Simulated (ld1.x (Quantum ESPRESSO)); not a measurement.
# Pseudopotential generation for iodine: TM, PBEsol

Aim: build the potential from the settings below, then test how well it stands in for the atom: other configurations, scattering, ghost states and the plane-wave cutoff that it needs.

Method: ld1.x (Quantum ESPRESSO) 7.5, PBEsol, scalar-relativistic.

### 1 Starting point

The settings as typed:

```
element                 : iodine (I, Z = 53)
type                    : norm-conserving Troullier–Martins (Kleinman–Bylander form)
frozen core             : [Kr] 4d10
valence charge          : 7
reference configuration : 5s2 5p4 (charge +1)
partial waves           : 5s (bound): rc 1.30 bohr; 5p (bound): rc 1.60 bohr
local potential         : all-electron potential smoothed inside 1.25 bohr (lloc = -2)
core correction         : Bessel-smoothed model core inside 0.70 bohr
```

The outer shells as boxes (Hund's rule for the drawing; the calculation is spin-unpolarised):

```
[Kr] core
4d [↑↓][↑↓][↑↓][↑↓][↑↓]
5s [↑↓]
5p [↑↓][↑ ][↑ ]
```

The nodes and maxima of the atom's own shells, from an earlier all-electron run, set the scale for the radii.

All-electron outer shells of the reference configuration (PBEsol, scalar-relativistic, ld1.x):

```tsv
shell	level (eV)	outermost node (bohr)	outermost maximum (bohr)
4d	-59.75	0.35	0.78
5s	-26.31	0.88	1.70
5p	-15.38	0.96	1.97
5d	-3.93	1.17	3.25
```

### 2 Generation

Input file I.in:

```
 &input
   title='I', zed=53., rel=1, dft='PBESOL', iswitch=3,
   config='[Kr] 4d10 5s2 5p4',
   nld=2, rlderiv=1.75, eminld=-4.0, emaxld=5.0, deld=0.02
 /
 &inputp
   pseudotype=2, tm=.true., lloc=-2, rcloc=1.25,
   nlcc=.true., new_core_ps=.true., rcore=0.70,
   file_pseudopw='I.UPF', file_wfcaegen='ae.wfc', file_wfcncgen='nc.wfc', file_beta='beta', file_chi='chi'
 /
2
5S  1  0   2.00   0.00  1.30  1.30  0.0
5P  2  1   4.00   0.00  1.60  1.60  0.0
 &test
   configts(1)='5s2 5p4'
 /
```

Launch:

```
$ ld1.x < I.in > I.out
```

What the program wrote to I.out (without the banner and most projector matrices):

```text
     Program LD1 v.7.5
     --------------------------- All-electron run ----------------------------

     I
     scalar relativistic calculation

     atomic number is 53.00
     dft =PBESOL   lsd =0 sic =0 latt =0  beta=0.20 tr2=1.0E-14
     Exchange-correlation= PBESOL
                           (   1   4  10   8   0   0   0)
     mesh =1247 r(mesh) =  99.95380 a.u. xmin = -7.00 dx = 0.01250
     1 Ry =  13.60569312 eV, c = 137.03599908

     n l     nl                  e(Ry)          e(Ha)          e(eV)
     1 0     1S 1( 2.00)     -2423.8650     -1211.9325    -32978.3630
     2 0     2S 1( 2.00)      -375.1127      -187.5563     -5103.6677
     2 1     2P 1( 6.00)      -336.8007      -168.4003     -4582.4069
     3 0     3S 1( 2.00)       -76.2556       -38.1278     -1037.5098
     3 1     3P 1( 6.00)       -63.8424       -31.9212      -868.6207
     4 0     4S 1( 2.00)       -13.9580        -6.9790      -189.9086
     4 1     4P 1( 6.00)       -10.0657        -5.0329      -136.9508
     3 2     3D 1(10.00)       -45.2408       -22.6204      -615.5323
     4 2     4D 1(10.00)        -4.3918        -2.1959       -59.7540
     5 0     5S 1( 2.00)        -1.9335        -0.9668       -26.3071
     5 1     5P 1( 4.00)        -1.1302        -0.5651       -15.3769

     final scf error:  2.3E-15 reached in  21 iterations

     Etot =  -14226.036179 Ry,   -7113.018090 Ha, -193555.082610 eV

     Ekin =   14931.763636 Ry,    7465.881818 Ha,  203156.993817 eV
     Encl =  -34393.023811 Ry,  -17196.511906 Ha, -467940.927547 eV
     Eh   =    5590.667606 Ry,    2795.333803 Ha,   76064.907799 eV
     Exc  =    -355.443610 Ry,    -177.721805 Ha,   -4836.056679 eV

     normalization and overlap integrals

     s(1S/1S) =  1.000000  <r> =   0.0272  <r2> =    0.0010  r(max) =   0.0175
     s(2S/2S) =  1.000000  <r> =   0.1172  <r2> =    0.0162  r(max) =   0.0995
     s(2P/2P) =  1.000000  <r> =   0.1025  <r2> =    0.0128  r(max) =   0.0794
     s(3S/3S) =  1.000000  <r> =   0.3143  <r2> =    0.1129  r(max) =   0.2843
     s(3P/3P) =  1.000000  <r> =   0.3123  <r2> =    0.1131  r(max) =   0.2807
     s(4S/4S) =  1.000000  <r> =   0.7400  <r2> =    0.6187  r(max) =   0.6820
     s(4P/4P) =  1.000000  <r> =   0.7921  <r2> =    0.7150  r(max) =   0.7169
     s(3D/3D) =  1.000000  <r> =   0.2887  <r2> =    0.0986  r(max) =   0.2327
     s(4D/4D) =  1.000000  <r> =   0.9207  <r2> =    0.9928  r(max) =   0.7825
     s(5S/5S) =  1.000000  <r> =   1.9195  <r2> =    4.1572  r(max) =   1.6984
     s(5P/5P) =  1.000000  <r> =   2.3183  <r2> =    6.1212  r(max) =   1.9733

     ------------------------ End of All-electron run ------------------------

     --------------------- Generating NC pseudopotential ---------------------

      Generating local potential from pseudized AE potential:
      Matching radius rcloc =   1.2500
      Enforcing V''(0)=0 (lloc=-2)

      Local pseudo, rcloc= 1.258 Estimated cut-off energy=    20.08 Ry

      Computing core charge for nlcc:

       r > 0.71 : true rho core
      Core charge pseudized with two Bessel functions
      Integrated core pseudo-charge :  20.96

      Wfc   5S  rcut= 1.290  Using Troullier-Martins method

      Wfc   5P  rcut= 1.616  Using Troullier-Martins method

     ------------------- End of pseudopotential generation -------------------

     [... the all-electron block is printed once more ...]


     Computing logarithmic derivative in   1.75238
     Computing logarithmic derivative in   1.75238
     Computing the partial wave expansion
     R is outside the sphere for l=    0 j= 0.00
     R is outside the sphere for l=    1 j= 0.00

     ---------------------- Testing the pseudopotential ----------------------

     I
     scalar relativistic calculation

     atomic number is 53.00   valence charge is  7.00
     dft =PBESOL   lsd =0 sic =0 latt =0  beta=0.20 tr2=1.0E-14
     mesh =1247 r(mesh) =  99.95380 xmin = -7.00 dx = 0.01250

     n l     nl             e AE (Ry)        e PS (Ry)    De AE-PS (Ry)
     1 0     5S   1( 2.00)       -1.93353       -1.93351       -0.00002
     2 1     5P   1( 4.00)       -1.13018       -1.13017       -0.00001

     eps = 2.6E-15  iter =  5

     Etot =  -14226.036179 Ry,   -7113.018090 Ha, -193555.082610 eV
     Etotps =   -70.098645 Ry,     -35.049323 Ha,    -953.740653 eV

     Ekin =       6.751368 Ry,       3.375684 Ha,      91.857048 eV
     Encl =     -44.313399 Ry,     -22.156700 Ha,    -602.914514 eV
     Ehrt =      14.815262 Ry,       7.407631 Ha,     201.571910 eV
     Ecxc =     -52.909173 Ry,     -26.454587 Ha,    -719.865972 eV
     (Ecc =     -47.744259 Ry,     -23.872130 Ha,    -649.593738 eV)
     Epseu=       5.557297 Ry,       2.778648 Ha,      75.610876 eV

     ---------------------- End of pseudopotential test ----------------------
```

Run time: 1.4 s. Hardware: 1 thread of Neoverse-V1, shared host. (Generation and the later configuration tests together.)

Partial waves on a coarse radial grid (AE all-electron, PS pseudo):

| r (bohr) | 5s AE | 5s PS | 5p AE | 5p PS |
| --- | --- | --- | --- | --- |
| 0.080 | -0.1926 | 0.1073 | -0.1302 | 0.0046 |
| 0.160 | 0.1230 | 0.1999 | 0.1389 | 0.0180 |
| 0.240 | 0.2849 | 0.2657 | 0.2280 | 0.0390 |
| 0.320 | 0.1251 | 0.2984 | 0.1011 | 0.0655 |
| 0.400 | -0.1360 | 0.3004 | -0.0940 | 0.0952 |
| 0.480 | -0.3391 | 0.2812 | -0.2552 | 0.1257 |
| 0.560 | -0.4287 | 0.2538 | -0.3432 | 0.1551 |
| 0.640 | -0.4102 | 0.2297 | -0.3568 | 0.1825 |
| 0.720 | -0.3124 | 0.2166 | -0.3109 | 0.2078 |
| 0.800 | -0.1678 | 0.2194 | -0.2248 | 0.2320 |
| 0.880 | -0.0032 | 0.2424 | -0.1157 | 0.2568 |
| 0.960 | 0.1623 | 0.2901 | 0.0030 | 0.2845 |
| 1.040 | 0.3165 | 0.3651 | 0.1217 | 0.3171 |
| 1.120 | 0.4522 | 0.4629 | 0.2343 | 0.3565 |
| 1.200 | 0.5665 | 0.5672 | 0.3370 | 0.4036 |
| 1.280 | 0.6587 | 0.6587 | 0.4278 | 0.4577 |
| 1.360 | 0.7298 | 0.7298 | 0.5061 | 0.5160 |
| 1.440 | 0.7814 | 0.7814 | 0.5718 | 0.5737 |
| 1.520 | 0.8158 | 0.8158 | 0.6255 | 0.6256 |
| 1.600 | 0.8352 | 0.8352 | 0.6680 | 0.6680 |
| 1.680 | 0.8420 | 0.8420 | 0.7003 | 0.7003 |
| 1.760 | 0.8381 | 0.8381 | 0.7233 | 0.7233 |
| 1.840 | 0.8256 | 0.8256 | 0.7381 | 0.7381 |
| 1.920 | 0.8062 | 0.8062 | 0.7458 | 0.7458 |
| 2.000 | 0.7813 | 0.7813 | 0.7473 | 0.7473 |
| 2.080 | 0.7523 | 0.7523 | 0.7433 | 0.7433 |

[end of part 1 of 2]
